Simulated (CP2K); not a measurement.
**C2H9AlSn (SMILES [CH3][SnH]([CH3])[AlH2]), run twice**

Wanted: energy and gradient of C2H9AlSn, GFN1-xTB.

Program for the calculation: CP2K 2026.2.

4 further runs of the same task are left out: 1 that didn't finish, 3 set aside as unsound or not needed.

## (1) The structure to begin with

C2H9AlSn: 13 atoms, total charge 0, spin state singlet. As SMILES, `[CH3][SnH]([CH3])[AlH2]`. The shape comes from a force field and isn't a relaxed structure.

Bond lengths: C1–Sn2 2.081 Å, Sn2–C3 2.114 Å, Sn2–Al4 2.612 Å, C1–H5 1.152 Å, C1–H6 1.131 Å, C1–H7 1.124 Å, Sn2–H8 1.729 Å, C3–H9 1.074 Å, C3–H10 1.134 Å, C3–H11 1.138 Å, Al4–H12 1.594 Å, Al4–H13 1.594 Å. Some angles: C1–Sn2–C3 108.1°, C1–Sn2–Al4 110.1°, C3–Sn2–Al4 107.9°, C1–Sn2–H8 110.3°, C3–Sn2–H8 108.2°, Al4–Sn2–H8 112.0°, Sn2–C1–H5 111.0°, Sn2–C1–H6 113.6°, Sn2–C1–H7 112.4°, Sn2–C3–H9 112.6°.

## (2) Try one

Contents of qs.inp:

```
&GLOBAL
 PROJECT_NAME qs
 RUN_TYPE ENERGY_FORCE
 PRINT_LEVEL MEDIUM
&END GLOBAL

&FORCE_EVAL
 METHOD QUICKSTEP
 &DFT
  &QS
   METHOD B3LYP
   EPS_DEFAULT 1.0E-10
   &XTB
    GFN_TYPE 1
    CHECK_ATOMIC_CHARGES F
   &END XTB
  &END QS
  # isolated system
  &POISSON
   PERIODIC NONE
   POISSON_SOLVER ANALYTIC
  &END POISSON
  &SCF
   SCF_GUESS ATOMIC
   EPS_SCF 1.0E-06
   MAX_SCF 80
   ADDED_MOS 2
   &DIAGONALIZATION
    ALGORITHM STANDARD
   &END DIAGONALIZATION
   &MIXING
    METHOD DIRECT_P_MIXING
    ALPHA 0.4
   &END MIXING
   &SMEAR ON
    METHOD FERMI_DIRAC
    ELECTRONIC_TEMPERATURE [K] 300
   &END SMEAR
  &END SCF
  # extra output
  &PRINT
   &MOMENTS
    PERIODIC F
    REFERENCE COM
    MAX_MOMENT 1
   &END MOMENTS
   &MO ON
    ENERGIES T
    OCCUPATION_NUMBERS T
    NDIGITS 6
    &EACH
     QS_SCF 0
    &END EACH
    ADD_LAST NUMERIC
   &END MO
   &HIRSHFELD OFF
   &END HIRSHFELD
  &END PRINT
 &END DFT
 &SUBSYS
  &CELL
   ABC 20.6 20.8 21.1
   PERIODIC NONE
  &END CELL
  &COORD
   SCALED T
   C    0.44404369   0.57656731   0.42837915
   Sn   0.48522330   0.48824038   0.45136493
   C    0.58730583   0.49840865   0.44878673
   Al   0.45248058   0.45509135   0.56638863
   H    0.38818447   0.57349038   0.42820379
   H    0.45716019   0.61635096   0.46261611
   H    0.45859223   0.59351442   0.37981517
   H    0.46318447   0.43071635   0.39627962
   H    0.60469903   0.51376923   0.40323223
   H    0.61181553   0.45178846   0.46306635
   H    0.60339320   0.53552404   0.48518483
   H    0.46718447   0.38364904   0.58970142
   H    0.45279612   0.50890385   0.62018483
  &END COORD
 &END SUBSYS
 &PRINT
  &FORCES ON
  &END FORCES
 &END PRINT
&END FORCE_EVAL
```

Command:

```sh
$ OMP_NUM_THREADS=1 cp2k.psmp -i qs.inp -o qs.out
```

Standard output:

```text
*******************************************************************************
 *   ___                                                                       *
 *  /   \                                                                      *
 * [ABORT]                                                                     *
 *  \___/                   invalid value for enumeration:B3LYP                *
 *    |                                                                        *
 *  O/|                                                                        *
 * /| |                                                                        *
 * / \                                     input/input_enumeration_types.F:215 *
 *******************************************************************************

 ===== Routine Calling Stack =====

            6 val_create_parsing
            5 section_vals_parse
            4 section_vals_parse
            3 section_vals_parse
            2 section_vals_parse
            1 read_input
```

Wall time 0.95 s (1 thread of Intel Xeon 6975P-C (Granite Rapids), shared host); peak memory 0.16 GiB.

## (3) What went wrong

The program refused the input.

The log says `\___/                   invalid value for enumeration:B3LYP`. What is wrong: the keyword for the method is given a word that it doesn't take.

## (4) Try two

Contents of run.inp:

```
&FORCE_EVAL
   METHOD QS
   &DFT
      &QS
         METHOD XTB
         EPS_DEFAULT 1.0E-10
         &XTB
            GFN_TYPE 1
            CHECK_ATOMIC_CHARGES F
         &END XTB
      &END QS
      ! no periodic images
      &POISSON
         PERIODIC NONE
         POISSON_SOLVER ANALYTIC
      &END POISSON
      &SCF
         SCF_GUESS ATOMIC
         EPS_SCF 1.0E-06
         MAX_SCF 80
         ADDED_MOS 2
         &DIAGONALIZATION
            ALGORITHM STANDARD
         &END DIAGONALIZATION
         &MIXING
            METHOD DIRECT_P_MIXING
            ALPHA 0.4
         &END MIXING
         &SMEAR ON
            METHOD FERMI_DIRAC
            ELECTRONIC_TEMPERATURE [K] 300
         &END SMEAR
      &END SCF
      ! extra output
      &PRINT
         &MOMENTS
            PERIODIC F
            REFERENCE COM
            MAX_MOMENT 1
         &END MOMENTS
         &MO ON
            ENERGIES T
            OCCUPATION_NUMBERS T
            NDIGITS 6
            &EACH
               QS_SCF 0
            &END EACH
            ADD_LAST NUMERIC
         &END MO
         &HIRSHFELD OFF
         &END HIRSHFELD
      &END PRINT
   &END DFT
   ! atoms, cell and kinds
   &SUBSYS
      &CELL
         ABC 20.6 20.8 21.1
         PERIODIC NONE
      &END CELL
      &COORD
         SCALED T
         C    0.44404369   0.57656731   0.42837915
         Sn   0.48522330   0.48824038   0.45136493
         C    0.58730583   0.49840865   0.44878673
         Al   0.45248058   0.45509135   0.56638863
         H    0.38818447   0.57349038   0.42820379
         H    0.45716019   0.61635096   0.46261611
         H    0.45859223   0.59351442   0.37981517
         H    0.46318447   0.43071635   0.39627962
         H    0.60469903   0.51376923   0.40323223
         H    0.61181553   0.45178846   0.46306635
         H    0.60339320   0.53552404   0.48518483
         H    0.46718447   0.38364904   0.58970142
         H    0.45279612   0.50890385   0.62018483
      &END COORD
   &END SUBSYS
   &PRINT
      &FORCES ON
      &END FORCES
   &END PRINT
&END FORCE_EVAL
&GLOBAL
   PROJECT run
   RUN_TYPE ENERGY_FORCE
   PRINT_LEVEL MEDIUM
&END GLOBAL
```

Command:

```sh
$ OMP_NUM_THREADS=1 cp2k.psmp -i run.inp -o run.out
```

Standard output:

```text
CP2K| version string:                                       CP2K version 2026.2
[...]
 GLOBAL| Method name                                                        CP2K
[...]
 GLOBAL| Run type                                                   ENERGY_FORCE
[...]
                             - Atoms:                                         13
[...]
                             - Spherical basis functions:                     44
[...]
 Number of electrons:                                                         24
[...]
     1 P_Mix/Diag. 0.40E+00    0.0     0.33528098       -12.8004470578 -1.28E+01
[...]
    11 DIIS/Diag.  0.41E-06    0.0     0.00000041       -12.8168875046 -1.00E-12
  *** SCF run converged in    11 steps ***
[...]
  Fermi energy:                                                -0.28258060475348
[...]
 TB_DIPOLE| Moment [Debye]         -0.50243331      -0.14171996      -0.26231338
 TB_DIPOLE| Derivative [a.u.]       0.00000000       0.00000000       0.00000000
[...]
 ENERGY| Total FORCE_EVAL ( QS ) energy [hartree]            -12.816887504556258
 FORCES| Atomic forces [hartree/bohr]
 FORCES|   Atom     x               y               z               |f|
 FORCES|      1 -3.27003224E-02  4.79929164E-02 -2.06595012E-02   6.16396471E-02
 FORCES|      2 -1.88355978E-02 -3.60505208E-02  3.35467870E-02   5.27238723E-02
 FORCES|      3  3.52453886E-02 -1.71431230E-03  2.76771454E-02   4.48464119E-02
 FORCES|      4  1.54345856E-02  3.33562819E-03 -9.44873484E-03   1.84019412E-02
 FORCES|      5  3.29702341E-02  2.57551461E-03  1.70247959E-04   3.30711142E-02
 FORCES|      6 -5.40213888E-03 -1.90816246E-02 -1.52273458E-02   2.50032711E-02
 FORCES|      7 -7.18669267E-03 -4.06053116E-03  1.98912403E-02   2.15359677E-02
 FORCES|      8  2.34458864E-03  4.64886109E-03 -4.60065917E-03   6.94802635E-03
 FORCES|      9  5.44011453E-03 -1.81074701E-04 -4.70712728E-03   7.19615740E-03
 FORCES|     10 -1.00816219E-02  2.19493909E-02 -9.48723697E-03   2.59503859E-02
 FORCES|     11 -7.98831480E-03 -1.79955659E-02 -1.88872252E-02   2.72833437E-02
 FORCES|     12 -5.05494212E-03  2.59052457E-03  1.60040026E-03   5.90123193E-03
 FORCES|     13 -4.18528099E-03 -4.00920625E-03  1.32009731E-04   5.79721815E-03
[...]
```

Wall time 1.1 s (1 thread of Intel Xeon 6975P-C (Granite Rapids), shared host); peak memory 0.19 GiB.

## (5) Outcome

Level: GFN1-xTB.

| quantity | value |
| --- | --- |
| total energy | -12.81689 Eh |
| dipole moment (from atomic charges alone) | 0.58 D |
| HOMO energy | -10.90 eV |
| LUMO energy | -6.79 eV |
| HOMO–LUMO gap | 4.10 eV |
| dispersion energy | -11.13 kJ/mol |
| largest force on an atom | 3.170 eV/Å |

The dipole comes from point charges on the atoms alone, without atomic dipoles, so it is partial. The largest force is 3.17 eV/Å: the shape isn't a stationary point for this species at this level.
